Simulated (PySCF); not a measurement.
# C3H9Co: ligand-field states, part 2 of 2

PySCF 2.14.0. Atoms count from 0. Earlier steps stand in the parts before.

### 5 Ligand-field states: state-averaged CASSCF (avg hs)

Job settings and geometry (Å):

```
{"job": {"kind": "lf", "basis": {"metal": "x2c-TZVPall", "ligand": "x2c-SVPall"}, "nevpt": true, "avg": "hs"}, "charge": 0, "metal": "Co", "open_shell": "d6"}
Co     0.000000     0.000000     0.000000
C      1.997694    -0.017803    -0.160420
H      2.388285     1.000030    -0.205736
H      2.393108    -0.542371     0.713804
H      2.257661    -0.568370    -1.067168
C     -1.004168     1.723182    -0.160153
H     -1.224526     2.058118     0.858263
H     -0.385225     2.464414    -0.668867
H     -1.934549     1.555110    -0.705382
C     -0.989375    -1.733177    -0.160253
H     -1.205918    -2.068303     0.858807
H     -1.921275    -1.575974    -0.705933
H     -0.361604    -2.467707    -0.667895
```

Level: state-averaged CASSCF of the metal d shell, SC-NEVPT2 on the averaged canonical orbitals, state-interaction spin-orbit coupling.

The program printed:

```text
basis functions 135, electrons 54, active (6e, 5o)
stage 1: DIIS on the effective Fock matrix, level shift 0.30
cycle   1  E = -1500.9041538130  dE = -1.501e+03  max|g| = 3.816e+00
cycle   2  E = -1506.1823564177  dE = -5.278e+00  max|g| = 2.267e+00
cycle   3  E = -1501.7019728900  dE =  4.480e+00  max|g| = 3.934e+00
cycle   4  E = -1508.8870531118  dE = -7.185e+00  max|g| = 9.670e-01
cycle   5  E = -1510.3257947737  dE = -1.439e+00  max|g| = 2.097e-01
cycle   6  E = -1510.1588520565  dE =  1.669e-01  max|g| = 2.340e-01
cycle   7  E = -1509.8572349912  dE =  3.016e-01  max|g| = 5.927e-01
cycle   8  E = -1509.4698156949  dE =  3.874e-01  max|g| = 8.254e-01
cycle   9  E = -1509.1178197041  dE =  3.520e-01  max|g| = 9.845e-01
cycle  10  E = -1508.8591826087  dE =  2.586e-01  max|g| = 1.080e+00
cycle  11  E = -1508.6216411651  dE =  2.375e-01  max|g| = 1.160e+00
cycle  12  E = -1508.4207875048  dE =  2.009e-01  max|g| = 1.228e+00
cycle  13  E = -1508.2397197380  dE =  1.811e-01  max|g| = 1.293e+00
cycle  14  E = -1507.9773344581  dE =  2.624e-01  max|g| = 1.381e+00
cycle  15  E = -1507.8096326359  dE =  1.677e-01  max|g| = 1.429e+00
stage 2: quasi-Newton rotations from the point of smallest gradient
cycle  17  E = -1510.4808364753  dE = -1.550e-01  max|g| = 2.176e-01
cycle  18  E = -1510.5119939464  dE = -3.116e-02  max|g| = 5.003e-02
cycle  19  E = -1510.5235041933  dE = -1.151e-02  max|g| = 3.427e-02
cycle  20  E = -1510.5246885707  dE = -1.184e-03  max|g| = 1.534e-02
cycle  21  E = -1510.5250211487  dE = -3.326e-04  max|g| = 3.380e-03
cycle  22  E = -1510.5250514912  dE = -3.034e-05  max|g| = 1.728e-03
cycle  23  E = -1510.5250555721  dE = -4.081e-06  max|g| = 6.578e-04
cycle  24  E = -1510.5250563931  dE = -8.210e-07  max|g| = 2.379e-04
cycle  25  E = -1510.5250565109  dE = -1.179e-07  max|g| = 1.691e-04
cycle  26  E = -1510.5250565332  dE = -2.227e-08  max|g| = 4.813e-05
cycle  27  E = -1510.5250565374  dE = -4.170e-09  max|g| = 2.321e-05
cycle  28  E = -1510.5250565383  dE = -9.472e-10  max|g| = 9.389e-06
converged average energy = -1510.5250565383

 mult deg   label        CASSCF/cm-1   NEVPT2/cm-1
   5   1   5D                  0.0           0.0
   5   1   5D               1674.5         810.2
   5   1   5D               1782.9         966.7
   3   1   3H              19909.6        8577.1
   3   1   3H              19997.9        8703.3
   3   1   3H              20570.4       13018.7
   3   1   3H              21215.7       13584.9
   3   1   3H              22262.4       14618.8
   3   1   3H              22234.9       14673.7
   3   1   3H              23531.1       18645.9
   5   1   5D              13606.6       18748.5
   3   1   3H              23642.9       18768.7
   5   1   5D              13701.8       18853.5
   3   1   3H              23077.1       19567.0
   3   1   3H              23173.0       19688.6
   1   1   1G              32175.4       20125.3
   3   1   3F              26179.9       22395.7
   3   1   3P              27318.1       23044.8
   3   1   3H              26513.0       23171.0
   3   1   3H              26600.3       23219.3
   1   1   1I              33481.9       24384.0
   3   1   3P              28090.2       24633.2
   3   1   3P              28176.8       24797.9
   1   1   1I              33552.8       24920.7
   3   1   3F              30223.2       25224.4
   3   1   3G              29234.3       25441.7
   3   1   3F              29090.9       26286.4
   3   1   3F              29050.5       26322.0
   1   1   1I              33245.0       27095.9
   3   1   3F              31917.9       27321.0
   1   1   1I              34035.4       27706.4
   1   1   1I              34108.0       27844.2
   1   1   1I              33622.8       27927.0
   1   1   1I              36308.7       29633.7
   1   1   1I              36349.8       29639.0
   1   1   1I              39054.9       30310.4
   1   1   1G              39598.4       30625.3
   1   1   1I              35567.9       30967.1
   1   1   1I              35596.6       31023.3
   1   1   1I              37386.3       33258.6
   1   1   1G              41290.5       33594.3
   1   1   1G              41240.8       33645.4
   1   1   1I              36990.3       33671.9
   3   1   3P              35520.4       35280.9
   1   1   1S              43447.9       36478.6
   3   1   3F              38889.7       37034.7
   3   1   3F              38936.8       37120.2
   1   1   1I              42177.6       38812.0
   1   1   1I              43283.1       39611.6
   1   1   1I              42266.1       39622.1
   1   1   1I              42317.0       39753.4
   1   1   1I              43252.7       40745.7
   3   1   3G              42538.3       41379.3
   1   1   1D              49299.5       41383.0
   3   1   3G              42504.5       41466.6
   1   1   1D              49380.6       41467.5
   3   1   3G              39795.6       42131.1
   3   1   3G              39864.8       42359.3
   3   1   3G              39954.2       42542.3
   3   1   3G              39901.8       42739.3

spin-orbit levels / cm-1
      0.00  x1  5D 0.83 5D 0.11 5D 0.06
     23.57  x1  5D 0.82 5D 0.16
     40.32  x1  5D 0.84 5D 0.12
    136.93  x1  5D 0.86 5D 0.08 5D 0.06
    137.94  x1  5D 0.86 5D 0.07 5D 0.06
    855.73  x1  5D 0.61 5D 0.38
    855.98  x1  5D 0.61 5D 0.39
   1110.46  x1  5D 0.74 5D 0.13 5D 0.12
   1127.12  x1  5D 0.55 5D 0.31 5D 0.14
   1200.49  x1  5D 0.84 5D 0.08 5D 0.08
   1324.52  x1  5D 0.89 5D 0.07 5D 0.04
   1331.99  x1  5D 0.81 5D 0.18
   1556.69  x1  5D 0.54 5D 0.30 5D 0.15
   1560.98  x1  5D 0.52 5D 0.36 5D 0.11
   1575.55  x1  5D 0.59 5D 0.29 5D 0.11
   8528.09  x1  3H 0.58 3H 0.41
   8528.37  x1  3H 0.58 3H 0.41
   8793.73  x1  3H 0.98
   8919.47  x1  3H 0.98
   9243.20  x1  3H 0.57 3H 0.40
   9268.44  x1  3H 0.58 3H 0.41
  13282.79  x1  3H 0.93 3H 0.05
  13285.45  x1  3H 0.93 3H 0.06
  13313.64  x1  3H 0.97
  13816.54  x1  3H 0.90 3H 0.04 3H 0.04
  13877.34  x1  3H 0.91 3H 0.05
  13879.34  x1  3H 0.91 3H 0.05
  14464.50  x1  3H 0.51 3H 0.45
  14644.79  x1  3H 0.50 3H 0.42 3H 0.08
  14966.40  x1  3H 0.95
```

It took 7.9 s on 1 thread of Arm Neoverse V2, shared host; peak memory 0.38 GiB.

In short:

| quantity | value |
| --- | --- |
| spin-orbit constant ζ | 523 cm⁻¹ |

Powder susceptibility:

| T (K) | χT (cm³ K/mol) | μ(eff) |
| --- | --- | --- |
| 2 | 0.462 | 1.92 |
| 20 | 3.357 | 5.18 |
| 100 | 4.413 | 5.94 |
| 300 | 4.563 | 6.04 |

### 6 The runs side by side

From the NEVPT2 states (cm⁻¹; the spread is that of the fitted one-electron ligand-field levels):

| step | setting | ground state | next state | orbital spread | Racah B | ζ | μ(eff), 300 K |
| --- | --- | --- | --- | --- | --- | --- | --- |
| 3 | as given | 5D | 5D at 372 | 19779 | 1108 | 488 | 6.07 |
| 4 | basis x2c-TZVPall | 5D | 5D at 428 | 19562 | 1101 | 489 | 6.14 |
| 5 | avg hs | 5D | 5D at 810 | 16986 | 1102 | 523 | 6.04 |

### 7 Outcome

This closing draws on all 2 parts.

| quantity | value |
| --- | --- |
| point group | C1 |
| rotational constants (main isotopes) | 4.87, 4.79, 2.55 GHz |
| spin-orbit constant ζ (step 3, state-averaged CASSCF) | 488 cm⁻¹ |
| ground multiplicity, μ(eff) at 300 K (step 3, 3 donors at 2.00 Å) | 5, 6.07 μB |
| ground multiplicity, μ(eff) at 300 K (step 4, 3 donors at 2.00 Å) | 5, 6.14 μB |
| ground multiplicity, μ(eff) at 300 K (step 5, 3 donors at 2.00 Å) | 5, 6.04 μB |

Relaxing lowered the energy by 0.385 eV in 11 steps; the close pair that moved most is Co0–C5, from 1.863 to 2.001 Å. In step 3 the ground spin is not settled: NEVPT2 puts multiplicity 5 lowest, 744 cm⁻¹ below multiplicity 3, within the method's error. In step 3, χT goes from 3.10 at 2 K to 4.60 cm³ K/mol at 300 K, as higher levels fill or mix in. In step 4 the ground spin is not settled: NEVPT2 puts multiplicity 5 lowest, 1134 cm⁻¹ below multiplicity 3, within the method's error. The spread of the ligand-field levels runs from 16986 cm⁻¹ (avg hs) to 19779 cm⁻¹ (as given); μ(eff) at 300 K: 6.04 to 6.14 μB. The bonding is strongly covalent, and an active space of the metal's shell alone is small for it, so these values are rough.
